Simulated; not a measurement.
# Zr2SF: a trial structure relaxed, part 3 of 3

The task: take a trial cell of Zr2SF to zero force and stress.

DFT PBE, scalar-relativistic, plane waves, PAW. Earlier steps stand in the parts before.

**4. Spin check on a coarse mesh**

Contents of input.yaml:

```yaml
crystal:
  lattice:
    - [4.4318253473, 0.0, 0.0]
    - [0.0, 4.4318253473, 0.0]
    - [0.0, 0.0, 3.2097132009]
  atoms:
    - { symbol: Zr, position: [0.0, 0.5, 0.0], spin: 1.0 }
    - { symbol: Zr, position: [0.5, 0.0, 0.0], spin: 1.0 }
    - { symbol: S, position: [0.5, 0.5, 0.5] }
    - { symbol: F, position: [0.0, 0.0, 0.5] }
basis:
  ecutwfc: 420
kpoints:
  mp_grid: { grid: [4, 4, 6] }
hamiltonian:
  xc: pbe
scf:
  occupations: { method: gaussian, width: 0.1 }
  lower_state_search: "off"
output:
  forces: true
  stress: true
  eigenvalues: true
  populations: true
magnetization:
  spin_polarized: true
```

Started as:

```sh
$ dft run input.yaml --threads 1 --pin off --max-ram 2048MiB --backend cpu --events-out ev --progress --plain --runs-dir out
```

Log, cut to the lines that bear on the results:

```text
[...]
SCF converged after 16 iterations
Magnetization: -0.0000 μB (18.5000 up, 18.5000 down)
Absolute magnetization: 0.0000 μB (∫|ρ↑−ρ↓|, with the PAW one-centre terms)
Spin contamination: 0.0000 ħ² per cell (⟨S²⟩ above its minimum at these occupations)
[...]
        0.000000       0.010934       0.000000
        0.000000       0.000000       0.015020
  P = ⅓ Tr σ = 0.0123 GPa (0.123 kbar)
--- Band table (eV; the first three rows and the last of 48) ---
[... band rows left out ...]
[...]
--- Löwdin populations: 4 sites ---
  site symbol       q [e]    m [muB]
     0     Zr     11.6121    -0.0000
     1     Zr     11.6121    -0.0000
     2      S      6.1128     0.0000
     3      F      7.4752    -0.0000
  spilling = 0.005077 (of n_electrons = 37.000000)
```

Run time: 9.7 s. Hardware: 1 thread of Arm Neoverse V1, shared host; peak memory 0.36 GiB.

By site:

```tsv
atom	Löwdin electrons
Zr1	11.61
Zr2	11.61
S3	6.11
F4	7.48
```

The Löwdin counts miss 0.19 of the 37 electrons, which the atomic orbitals do not span, so they are no charges.

The same cell is solved with trial moments on Zr. The largest site moment that stays is 0.00 μB and the cell's total 0.00 μB. The workflow keeps spin only above 0.25 μB on a site, so the next run goes without spin.

**5. Full relaxation**

The end of the coarse run is made exact in the group found at a tolerance of 0.06 Å and reduced to its primitive cell.

Contents of input.yaml:

```yaml
crystal:
  lattice:
    - [4.4318253473, 0.0, 0.0]
    - [0.0, 4.4318253473, 0.0]
    - [0.0, 0.0, 3.2097132009]
  atoms:
    - { symbol: Zr, position: [0.0, 0.5, 0.0] }
    - { symbol: Zr, position: [0.5, 0.0, 0.0] }
    - { symbol: S, position: [0.5, 0.5, 0.5] }
    - { symbol: F, position: [0.0, 0.0, 0.5] }
basis:
  ecutwfc: 420
kpoints:
  mp_grid: { grid: [10, 10, 14] }
hamiltonian:
  xc: pbe
scf:
  occupations: { method: gaussian, width: 0.1 }
output:
  forces: true
  stress: true
  eigenvalues: true
relax:
  adjacent_minimum: "off"
  f_tol: 0.01
  max_steps: 80
  cell: { stress_tol: 0.05 }
```

Started as:

```sh
$ dft run input.yaml --threads 1 --pin off --max-ram 2048MiB --backend cpu --events-out ev --progress --plain --runs-dir out
```

Log:

```text
Warning: RAYON_NUM_THREADS=1 ignored (pool sized by the plan → 1); use --threads N
[... 10 set-up lines as earlier in the session ...]
Crystal: 4 atoms, lattice volume = 63.042 Å³
Basis set: ecut = 420 eV, 1227 PW (Γ), exchange–correlation on 60×60×48 points (8 copies of the dense FFT grid, shifted against one another)
Bands: 23, of which v1, the nominal top of the filled ones, is band 19 counted from 1 (18 counted from 0)
[... 1 set-up line as earlier in the session ...]
Space group: P4/mmm (ITA 123), of the structure as read, at distance tolerance 4.0e-5 Å
k-points: 168 of 1400
[... 10 set-up lines as earlier in the session ...]
SCF iter   1: F=—  HF=-10080.459068 eV  |F-HF|=—  |Δ(HF+E_count)|=         —  Δρ=8.15e-3  dr2=5.33e-2  ethr=1.77e-3  ⟨swp⟩=5.1  Hψ=16631  notcnv=0
preconditioner: auto → Kerker (q_TF=auto, 2.496 Å⁻¹)  [metal: Δε(μ)=0.005 eV  Ē_g=7.349 eV  σ=0.100 eV  W_gap=0.03  n_scr=18 (ndim 8)  ℏωp=20.4 eV  f_vac=0.000  D(μ)=3.06/eV (n_scr^D=30)]
SCF iter   2: F=—  HF=-10080.450570 eV  |F-HF|=—  |Δ(HF+E_count)|=   8.50e-3  Δρ=4.75e-3  dr2=1.87e-2  ethr=1.44e-4  ⟨swp⟩=1.0  Hψ=5208  notcnv=0
SCF iter   3: F=—  HF=-10080.447952 eV  |F-HF|=—  |Δ(HF+E_count)|=   2.62e-3  Δρ=1.71e-3  dr2=2.53e-3  ethr=5.06e-5  ⟨swp⟩=2.2  Hψ=5539  notcnv=0
SCF iter   4: F=—  HF=-10080.447587 eV  |F-HF|=—  |Δ(HF+E_count)|=   3.65e-4  Δρ=9.73e-4  dr2=3.73e-4  ethr=6.83e-6  ⟨swp⟩=2.0  Hψ=5418  notcnv=0
SCF iter   5: F=—  HF=-10080.447526 eV  |F-HF|=—  |Δ(HF+E_count)|=   6.04e-5  Δρ=1.85e-4  dr2=2.04e-5  ethr=1.01e-6  ⟨swp⟩=2.0  Hψ=4859  notcnv=0
SCF iter   6: F=—  HF=-10080.447748 eV  |F-HF|=—  |Δ(HF+E_count)|=   2.22e-4  Δρ=3.17e-5  dr2=4.34e-7  ethr=5.51e-8  ⟨swp⟩=2.4  Hψ=5792  notcnv=0  defer=3
SCF iter   7: F=-10080.447748 eV  HF=-10080.447748 eV  |F-HF|=2.66e-9  |Δ(HF+E_count)|=   2.09e-7  Δρ=4.34e-6  dr2=8.41e-9  ethr=2.70e-10  ⟨swp⟩=5.7  Hψ=17016  notcnv=0
SCF 1 converged in 7 iterations: F = -10080.447748 eV  dr2 = 8.41e-9
relax step   1: F+E_penalty+E_count = -10080.44774845 eV  Δ(F+E_penalty+E_count) = +0.000e0 eV  max|allowed force component| = 1.933e-29 eV/Å  Δτ_max = 0.0000 Å  P = -0.187 GPa  Ω = 63.042 Å³  (7 SCF iters, dr2 threshold 1.00e-7 eV, accepted)
Crystal: 4 atoms, lattice volume = 62.790 Å³
Basis set: ecut = 420 eV, 1251 PW (Γ), exchange–correlation on 60×60×48 points (8 copies of the dense FFT grid, shifted against one another)
[... 2 set-up lines as earlier in the session ...]
iter 1 solved again at ethr=1.02e-4 eV; its pass at ethr=3.10e-3 eV (dr2=3.78e-2 eV) is discarded
SCF iter   1: F=—  HF=-10080.456061 eV  |F-HF|=—  |Δ(HF+E_count)|=         —  Δρ=6.00e-3  dr2=3.82e-2  ethr=1.02e-4  ⟨swp⟩=1.0  Hψ=22566  notcnv=0
preconditioner: auto → Kerker (q_TF=auto, 2.498 Å⁻¹)  [metal: Δε(μ)=0.003 eV  Ē_g=7.287 eV  σ=0.100 eV  W_gap=0.02  n_scr=18 (ndim 8)  ℏωp=20.4 eV  f_vac=0.000  D(μ)=3.49/eV (n_scr^D=30)]
SCF iter   2: F=—  HF=-10080.449147 eV  |F-HF|=—  |Δ(HF+E_count)|=   6.91e-3  Δρ=3.56e-3  dr2=1.46e-2  ethr=1.02e-4  ⟨swp⟩=1.0  Hψ=3865  notcnv=0
SCF iter   3: F=—  HF=-10080.444728 eV  |F-HF|=—  |Δ(HF+E_count)|=   4.42e-3  Δρ=6.94e-4  dr2=3.05e-4  ethr=3.94e-5  ⟨swp⟩=2.5  Hψ=5876  notcnv=0
SCF iter   4: F=—  HF=-10080.444877 eV  |F-HF|=—  |Δ(HF+E_count)|=   1.48e-4  Δρ=6.61e-4  dr2=1.62e-4  ethr=8.25e-7  ⟨swp⟩=2.0  Hψ=5493  notcnv=0
SCF iter   5: F=—  HF=-10080.444845 eV  |F-HF|=—  |Δ(HF+E_count)|=   3.15e-5  Δρ=1.00e-4  dr2=3.98e-6  ethr=4.39e-7  ⟨swp⟩=2.0  Hψ=5281  notcnv=0
SCF iter   6: F=-10080.444847 eV  HF=-10080.444847 eV  |F-HF|=7.15e-8  |Δ(HF+E_count)|=   1.70e-6  Δρ=2.10e-5  dr2=2.31e-7  ethr=1.08e-9  ⟨swp⟩=3.3  Hψ=15787  notcnv=0
the search or the solves at the SCF's close seem to have found levels that the self-consistency loop had missed (the run counts 4). By its estimate they hold under 1e-12 electrons; where the run keeps them, the occupations were computed again with them
SCF 2 converged in 6 iterations: F = -10080.444847 eV  dr2 = 2.31e-7
relax step   2: F+E_penalty+E_count = -10080.44484683 eV  Δ(F+E_penalty+E_count) = +2.902e-3 eV  max|allowed force component| = 1.213e-29 eV/Å  Δτ_max = 0.0000 Å  P = +0.447 GPa  Ω = 62.790 Å³  energy of the carried Pulay correction = +3.968e-4 eV  (6 SCF iters, dr2 threshold 4.00e-7 eV, rejected (line search))
Crystal: 4 atoms, lattice volume = 63.000 Å³
Basis set: ecut = 420 eV, 1235 PW (Γ), exchange–correlation on 60×60×48 points (8 copies of the dense FFT grid, shifted against one another)
iter 1 solved again at ethr=2.77e-5 eV; its pass at ethr=3.10e-3 eV (dr2=1.03e-2 eV) is discarded
SCF iter   1: F=—  HF=-10080.455085 eV  |F-HF|=—  |Δ(HF+E_count)|=         —  Δρ=3.19e-3  dr2=1.04e-2  ethr=2.77e-5  ⟨swp⟩=1.1  Hψ=21847  notcnv=0
preconditioner: auto → Kerker (q_TF=auto, 2.497 Å⁻¹)  [metal: Δε(μ)=0.003 eV  Ē_g=7.290 eV  σ=0.100 eV  W_gap=0.01  n_scr=18 (ndim 8)  ℏωp=20.4 eV  f_vac=0.000  D(μ)=3.06/eV (n_scr^D=30)]
SCF iter   2: F=—  HF=-10080.453179 eV  |F-HF|=—  |Δ(HF+E_count)|=   1.91e-3  Δρ=1.94e-3  dr2=4.20e-3  ethr=2.77e-5  ⟨swp⟩=1.0  Hψ=3864  notcnv=0
SCF iter   3: F=—  HF=-10080.451847 eV  |F-HF|=—  |Δ(HF+E_count)|=   1.33e-3  Δρ=4.09e-4  dr2=8.18e-5  ethr=1.14e-5  ⟨swp⟩=2.7  Hψ=6497  notcnv=0
SCF iter   4: F=—  HF=-10080.452040 eV  |F-HF|=—  |Δ(HF+E_count)|=   1.93e-4  Δρ=3.65e-4  dr2=5.81e-5  ethr=2.21e-7  ⟨swp⟩=2.0  Hψ=5478  notcnv=0
SCF iter   5: F=—  HF=-10080.452029 eV  |F-HF|=—  |Δ(HF+E_count)|=   1.09e-5  Δρ=5.09e-5  dr2=1.04e-6  ethr=1.57e-7  ⟨swp⟩=2.0  Hψ=5172  notcnv=0
SCF iter   6: F=—  HF=-10080.452029 eV  |F-HF|=—  |Δ(HF+E_count)|=   3.57e-7  Δρ=1.19e-5  dr2=7.32e-8  ethr=2.81e-9  ⟨swp⟩=2.2  Hψ=5200  notcnv=0
SCF iter   7: F=—  HF=-10080.452029 eV  |F-HF|=—  |Δ(HF+E_count)|=   3.09e-8  Δρ=2.23e-6  dr2=2.06e-9  ethr=1.98e-10  ⟨swp⟩=2.4  Hψ=5547  notcnv=0
SCF iter   8: F=—  HF=-10080.452029 eV  |F-HF|=—  |Δ(HF+E_count)|=   1.38e-9  Δρ=4.10e-7  dr2=7.02e-11  ethr=5.57e-12  ⟨swp⟩=2.5  Hψ=5937  notcnv=0
SCF iter   9: F=-10080.452029 eV  HF=-10080.452029 eV  |F-HF|=0.00e0  |Δ(HF+E_count)|=  5.82e-11  Δρ=7.83e-8  dr2=2.22e-12  ethr=1.00e-12  ⟨swp⟩=4.0  Hψ=13863  notcnv=0
SCF 3 converged in 9 iterations: F = -10080.452029 eV  dr2 = 2.22e-12
relax step   3: F+E_penalty+E_count = -10080.45202943 eV  Δ(F+E_penalty+E_count) = -4.281e-3 eV  max|allowed force component| = 1.495e-28 eV/Å  Δτ_max = 0.0000 Å  P = -0.068 GPa  Ω = 63.000 Å³  energy of the carried Pulay correction = +8.106e-5 eV  (9 SCF iters, accepted)
Crystal: 4 atoms, lattice volume = 62.948 Å³
iter 1 solved again at ethr=2.39e-7 eV; its pass at ethr=3.10e-3 eV (dr2=8.84e-5 eV) is discarded
SCF iter   1: F=—  HF=-10080.451954 eV  |F-HF|=—  |Δ(HF+E_count)|=         —  Δρ=2.92e-4  dr2=9.17e-5  ethr=2.39e-7  ⟨swp⟩=2.9  Hψ=21281  notcnv=0
preconditioner: auto → Kerker (q_TF=auto, 2.497 Å⁻¹)  [metal: Δε(μ)=0.004 eV  Ē_g=7.286 eV  σ=0.100 eV  W_gap=0.02  n_scr=18 (ndim 8)  ℏωp=20.4 eV  f_vac=0.000  D(μ)=3.22/eV (n_scr^D=30)]
SCF iter   2: F=—  HF=-10080.452129 eV  |F-HF|=—  |Δ(HF+E_count)|=   1.75e-4  Δρ=1.49e-4  dr2=2.09e-5  ethr=2.39e-7  ⟨swp⟩=2.0  Hψ=4621  notcnv=0
SCF iter   3: F=—  HF=-10080.452123 eV  |F-HF|=—  |Δ(HF+E_count)|=   5.31e-6  Δρ=7.11e-5  dr2=8.82e-6  ethr=5.64e-8  ⟨swp⟩=2.0  Hψ=4637  notcnv=0
SCF iter   4: F=—  HF=-10080.452121 eV  |F-HF|=—  |Δ(HF+E_count)|=   2.56e-6  Δρ=2.45e-5  dr2=2.53e-7  ethr=2.38e-8  ⟨swp⟩=2.0  Hψ=5062  notcnv=0
SCF iter   5: F=-10080.452121 eV  HF=-10080.452121 eV  |F-HF|=9.58e-9  |Δ(HF+E_count)|=   3.78e-9  Δρ=6.09e-6  dr2=1.48e-8  ethr=1.57e-10  ⟨swp⟩=4.2  Hψ=14510  notcnv=0
SCF 4 converged in 5 iterations: F = -10080.452121 eV  dr2 = 1.48e-8
relax step   4: F+E_penalty+E_count = -10080.45212076 eV  Δ(F+E_penalty+E_count) = -9.133e-5 eV  max|allowed force component| = 2.140e-29 eV/Å  Δτ_max = 0.0000 Å  P = +0.035 GPa  Ω = 62.948 Å³  energy of the carried Pulay correction = +1.509e-4 eV  (5 SCF iters, dr2 threshold 5.82e-8 eV, accepted)
[... 1 set-up line as earlier in the session ...]
iter 1 solved again at ethr=6.10e-8 eV; its pass at ethr=3.10e-3 eV (dr2=2.26e-5 eV) is discarded
SCF iter   1: F=—  HF=-10080.451870 eV  |F-HF|=—  |Δ(HF+E_count)|=         —  Δρ=5.91e-5  dr2=2.51e-7  ethr=6.10e-8  ⟨swp⟩=3.1  Hψ=28683  notcnv=0
preconditioner: auto → Kerker (q_TF=auto, 2.497 Å⁻¹)  [metal: Δε(μ)=0.002 eV  Ē_g=7.288 eV  σ=0.100 eV  W_gap=0.01  n_scr=18 (ndim 8)  ℏωp=20.4 eV  f_vac=0.000  D(μ)=3.23/eV (n_scr^D=30)]
SCF iter   2: F=—  HF=-10080.452063 eV  |F-HF|=—  |Δ(HF+E_count)|=   1.93e-4  Δρ=3.02e-5  dr2=6.32e-8  ethr=6.78e-10  ⟨swp⟩=2.0  Hψ=5442  notcnv=0
SCF iter   3: F=—  HF=-10080.452064 eV  |F-HF|=—  |Δ(HF+E_count)|=   6.16e-7  Δρ=7.81e-6  dr2=1.72e-8  ethr=1.71e-10  ⟨swp⟩=2.0  Hψ=5494  notcnv=0
SCF iter   4: F=—  HF=-10080.452064 eV  |F-HF|=—  |Δ(HF+E_count)|=   5.83e-9  Δρ=9.95e-7  dr2=1.83e-10  ethr=4.64e-11  ⟨swp⟩=2.0  Hψ=5130  notcnv=0
SCF iter   5: F=-10080.452064 eV  HF=-10080.452064 eV  |F-HF|=1.82e-12  |Δ(HF+E_count)|=  2.64e-10  Δρ=2.13e-7  dr2=1.45e-11  ethr=1.00e-12  ⟨swp⟩=4.1  Hψ=13902  notcnv=0
SCF 5 converged in 5 iterations: F = -10080.452064 eV  dr2 = 1.45e-11
relax step   5: F+E_penalty+E_count = -10080.45206360 eV  Δ(F+E_penalty+E_count) = +5.716e-5 eV  max|allowed force component| = 2.495e-29 eV/Å  Δτ_max = 0.0000 Å  P = +0.032 GPa  Ω = 62.948 Å³  stress off target by 5.87e-2 GPa  SCF on the basis re-selected at this cell (its energy is not comparable with the rows above)  (5 SCF iters)
basis re-selected at this cell: Δ(F+E_penalty+E_count) = +5.716e-5 eV, ΔP = -0.002 GPa vs the last step (what re-selecting the basis moved, of the pressure what is left beyond the Pulay correction that the steps carried, after the strain that the cell walked since its last selection, with what the two solves' SCF thresholds leave and, on support functions, any second-order correction that the steps lacked; it is no measure of the basis error at this ecutwfc). This SCF's stress stands 5.87e-2 GPa from its target on what of the cell is left free (relax.cell.stress_tol is 5.00e-2 GPa) and its largest allowed force component is 2.49e-29 eV/Å (relax.f_tol is 1.00e-2 eV/Å): not within both, so this SCF does not close the relaxation
Crystal: 4 atoms, lattice volume = 62.965 Å³
iter 1 solved again at ethr=2.50e-8 eV; its pass at ethr=3.10e-3 eV (dr2=9.25e-6 eV) is discarded
SCF iter   1: F=—  HF=-10080.451857 eV  |F-HF|=—  |Δ(HF+E_count)|=         —  Δρ=9.43e-5  dr2=9.66e-6  ethr=2.50e-8  ⟨swp⟩=2.7  Hψ=20945  notcnv=0
preconditioner: auto → Kerker (q_TF=auto, 2.497 Å⁻¹)  [metal: Δε(μ)=0.002 eV  Ē_g=7.285 eV  σ=0.100 eV  W_gap=0.01  n_scr=18 (ndim 8)  ℏωp=20.4 eV  f_vac=0.000  D(μ)=3.23/eV (n_scr^D=30)]
SCF iter   2: F=—  HF=-10080.452047 eV  |F-HF|=—  |Δ(HF+E_count)|=   1.89e-4  Δρ=4.79e-5  dr2=2.26e-6  ethr=2.50e-8  ⟨swp⟩=2.0  Hψ=4538  notcnv=0
SCF iter   3: F=—  HF=-10080.452045 eV  |F-HF|=—  |Δ(HF+E_count)|=   1.74e-6  Δρ=2.31e-5  dr2=9.15e-7  ethr=6.10e-9  ⟨swp⟩=2.0  Hψ=4501  notcnv=0
SCF iter   4: F=—  HF=-10080.452045 eV  |F-HF|=—  |Δ(HF+E_count)|=   2.63e-7  Δρ=7.89e-6  dr2=2.66e-8  ethr=2.47e-9  ⟨swp⟩=2.0  Hψ=5078  notcnv=0
SCF iter   5: F=-10080.452045 eV  HF=-10080.452045 eV  |F-HF|=8.42e-10  |Δ(HF+E_count)|=  6.38e-10  Δρ=1.91e-6  dr2=1.38e-9  ethr=2.33e-11  ⟨swp⟩=4.0  Hψ=13840  notcnv=0
SCF 6 converged in 5 iterations: F = -10080.452045 eV  dr2 = 1.38e-9
relax step   6: F+E_penalty+E_count = -10080.45204476 eV  Δ(F+E_penalty+E_count) = +1.884e-5 eV  max|allowed force component| = 2.258e-29 eV/Å  Δτ_max = 0.0000 Å  P = +0.000 GPa  Ω = 62.965 Å³  energy of the carried Pulay correction = -2.209e-5 eV  (5 SCF iters, dr2 threshold 8.61e-9 eV, accepted)
iter 1 solved again at ethr=5.87e-8 eV; its pass at ethr=3.10e-3 eV (dr2=2.17e-5 eV) is discarded
SCF iter   1: F=—  HF=-10080.451888 eV  |F-HF|=—  |Δ(HF+E_count)|=         —  Δρ=5.24e-6  dr2=2.66e-9  ethr=5.87e-8  ⟨swp⟩=3.1  Hψ=28743  notcnv=0
eigensolver tolerance schedule: the retry pair's looser diagonalisation over-reported the residual by 8169.23 of it (diagonalisation noise at 0.18 of the residual, at the tolerance the schedule requests for it); recorded, not acted on — ethr = c·dr2/N_el stays at c = 1.0e-1
SCF iter   2: F=—  HF=-10080.452078 eV  |F-HF|=—  |Δ(HF+E_count)|=   1.90e-4  Δρ=2.60e-6  dr2=4.93e-10  ethr=7.19e-12  ⟨swp⟩=2.6  Hψ=7423  notcnv=0
SCF iter   3: F=—  HF=-10080.452078 eV  |F-HF|=—  |Δ(HF+E_count)|=   9.01e-9  Δρ=1.27e-6  dr2=1.40e-10  ethr=1.33e-12  ⟨swp⟩=1.0  Hψ=3867  notcnv=0
SCF iter   4: F=-10080.452078 eV  HF=-10080.452078 eV  |F-HF|=9.09e-12  |Δ(HF+E_count)|=   2.45e-9  Δρ=9.74e-8  dr2=2.56e-12  ethr=1.00e-12  ⟨swp⟩=4.4  Hψ=14526  notcnv=0
SCF 7 converged in 4 iterations: F = -10080.452078 eV  dr2 = 2.56e-12
relax step   7: F+E_penalty+E_count = -10080.45207755 eV  Δ(F+E_penalty+E_count) = -3.279e-5 eV  max|allowed force component| = 2.204e-29 eV/Å  Δτ_max = 0.0000 Å  P = +0.001 GPa  Ω = 62.965 Å³  stress off target by 1.45e-3 GPa  SCF on the basis re-selected at this cell (its energy is not comparable with the rows above)  (4 SCF iters)
basis re-selected at this cell: Δ(F+E_penalty+E_count) = -3.279e-5 eV, ΔP = +0.001 GPa vs the last step (what re-selecting the basis moved, of the pressure what is left beyond the Pulay correction that the steps carried, after the strain that the cell walked since its last selection, with what the two solves' SCF thresholds leave and, on support functions, any second-order correction that the steps lacked; it is no measure of the basis error at this ecutwfc). This SCF's stress stands 1.45e-3 GPa from its target on what of the cell is left free (relax.cell.stress_tol is 5.00e-2 GPa) and its largest allowed force component is 2.20e-29 eV/Å (relax.f_tol is 1.00e-2 eV/Å): within both
SCF converged after 4 iterations
Free energy (F): -10080.452078 eV
Harris-Foulkes:  -10080.452078 eV  (|F-HF|=9.09e-12)
Internal energy: -10080.435935 eV  (E = F + TS)
E sigma→0 (E₀):  -10080.444006 eV
Entropy (-TS):   -0.016143 eV (-4.036 meV/atom)
Fermi energy:    14.959177 eV
--- Per-component energies (eV) ---
  E_band       = -138.720475
  E_kinetic    = 986.169400
  E_local      = -1691.098061  (includes V_loc(G=0)·N_el)
  E_nonlocal   = 263.003751
  E_hartree    = 555.168565
  E_xc         = -502.824838
  E_vxc        = -575.350890  (∫ρ·V_xc dr)
  E_paw        = -6708.985847  (= ΣΔE_a)
  E_vpaw       = -231.783904  (= ΣTr[D̂ρ^β])
  E_aug_tail   = 0.002085  (compensation charges beyond the density's cutoff)
  E_ewald      = -2981.870989
  E_smearing   = -0.016143  (= −TS)
  E_closure    = 0.000000  (closes the sum)
  Σ components = -10080.452078   (vs F -10080.452078, Δ=0.00e0)
--- Forces (eV/Å), atoms counted from 1 ---
  atom   1  Zr     0.00000000     0.00000000     0.00000000
  atom   2  Zr    -0.00000000     0.00000000     0.00000000
  atom   3  S      0.00000000    -0.00000000     0.00000000
  atom   4  F     -0.00000000    -0.00000000     0.00000000
  max |Σ_I F_I| component: 2.07e-29 eV/Å
--- Stress (GPa, compression-positive) ---
        0.000395       0.000000       0.000000
        0.000000       0.000395       0.000000
        0.000000       0.000000       0.001454
  P = ⅓ Tr σ = 0.0007 GPa (0.007 kbar)
--- Band table (eV; the first three rows and the last of 168) ---
  k-point 0: bands = ["-34.5744", "-34.4379", "-12.9157", "-12.9157", "-12.4537", "-12.3105", "-12.3058", "-12.3058", "-10.5174", "-0.5513", "7.6235", "7.6235", "8.2556", "10.5516", "10.5516", "12.0516", "12.1458", "12.3356", "12.9836", "13.0779", "15.3873", "15.3873", "16.8889"]
  k-point 1: bands = ["-34.5722", "-34.4359", "-12.9117", "-12.9117", "-12.4904", "-12.3337", "-12.3033", "-12.3033", "-10.5019", "-0.4947", "7.5888", "7.5888", "8.1455", "10.4719", "10.4719", "11.2684", "12.3723", "12.7533", "13.1336", "13.2437", "15.5270", "15.5270", "17.2286"]
  k-point 2: bands = ["-34.5659", "-34.4303", "-12.9005", "-12.9005", "-12.5901", "-12.3982", "-12.2964", "-12.2964", "-10.4610", "-0.3311", "7.4902", "7.4902", "7.8631", "10.2707", "10.2707", "10.2768", "12.4786", "13.3579", "13.5742", "13.7324", "15.9023", "15.9023", "17.8047"]
  k-point 167: bands = ["-34.4617", "-34.4617", "-12.9844", "-12.9064", "-12.8705", "-12.8705", "-12.1993", "-12.1851", "-10.4411", "0.2316", "7.4467", "7.5753", "7.5753", "8.8342", "10.8140", "10.8140", "12.8359", "12.8359", "13.4146", "15.4443", "15.9710", "15.9710", "16.6386"]
--- Relaxed structure (5 steps of the walk, 4 accepted, 2 SCFs on fresh bases) ---
  F+E_penalty+E_count = -10080.45207755 eV   max|allowed force component| = 2.204e-29 eV/Å   (the final SCF, on the basis selected at the relaxed cell)
  cell:  # Å, volume = 62.9645 Å³
    - [4.407354943954429, 0.0, 0.0]
    - [0.0, 4.407354943954429, 0.0]
    - [0.0, 0.0, 3.241454047908575]
  atoms:
    - { symbol: Zr, position: [-8.786052544852792e-39, 0.5, 0.0] }
    - { symbol: Zr, position: [0.5, 3.1082733059620725e-41, 0.0] }
    - { symbol: S, position: [0.5, 0.5, 0.49999999999999994] }
    - { symbol: F, position: [7.128306781673018e-39, -1.0360911019873575e-41, 0.49999999999999994] }
```

Wall time 1.7 min (1 thread of Arm Neoverse V1, shared host); peak memory 0.49 GiB.

Step by step:

```csv
step,E - E(step 1) (eV/cell),largest force component (eV/Å),pressure (GPa),volume (Å³)
1,0.0000,0.0000,-0.19,63.04
2,0.0029,0.0000,0.45,62.79
3,-0.0043,0.0000,-0.07,63.00
4,-0.0044,0.0000,0.03,62.95
5,-0.0043,0.0000,0.03,62.95
6,-0.0043,0.0000,0.00,62.96
7,-0.0043,0.0000,0.00,62.96
```

Step 1 is the start. Steps 5, 7 each repeat the geometry before them on a plane-wave basis chosen anew, so the energy can jump there without any move. Step 2 was tried and not accepted.

|  | before | after | change |
| --- | --- | --- | --- |
| a (Å) | 4.432 | 4.407 | -0.6 % |
| b (Å) | 4.432 | 4.407 | -0.6 % |
| c (Å) | 3.210 | 3.241 | +1.0 % |
| volume (Å³/atom) | 15.76 | 15.74 | -0.1 % |
| shortest distance (Å) | 2.736 | 2.735 | 0.0 % |
| space group (0.01 Å) | P4/mmm | P4/mmm | same |

Forces and stress were held to the start's 16 operations: a distortion of lower symmetry was not tested.

**6. Results**

The summary covers parts 1 to 3. Changes of volume or cell count from the first structure of part 1.

| quantity | value |
| --- | --- |
| symmetry at the end (tolerance 0.05 Å) | space group P4/mmm (No. 123) |
| conventional cell | a = 4.407 Å, b = 4.407 Å, c = 3.241 Å, α = 90.00°, β = 90.00°, γ = 90.00° |
| volume | 15.74 Å³/atom |
| energy over the elements (uncorrected; H, N, O, F and Cl as molecules) | -1.28 eV/atom |
| gap on the mesh | none (metal) |

**Reading.** The space group P4/mmm (No. 123) is kept, and the volume per atom grows by 11.4 % from the first guess. A negative formation energy is needed for stability but isn't enough; other structures and compounds were not set against it here. No finished test with a distortion of lower symmetry is shown, so the end may be a saddle point. A spin-polarised run here lost its starting moments, which speaks against magnetism, though one start doesn't rule it out. Other magnetic orders were not searched.
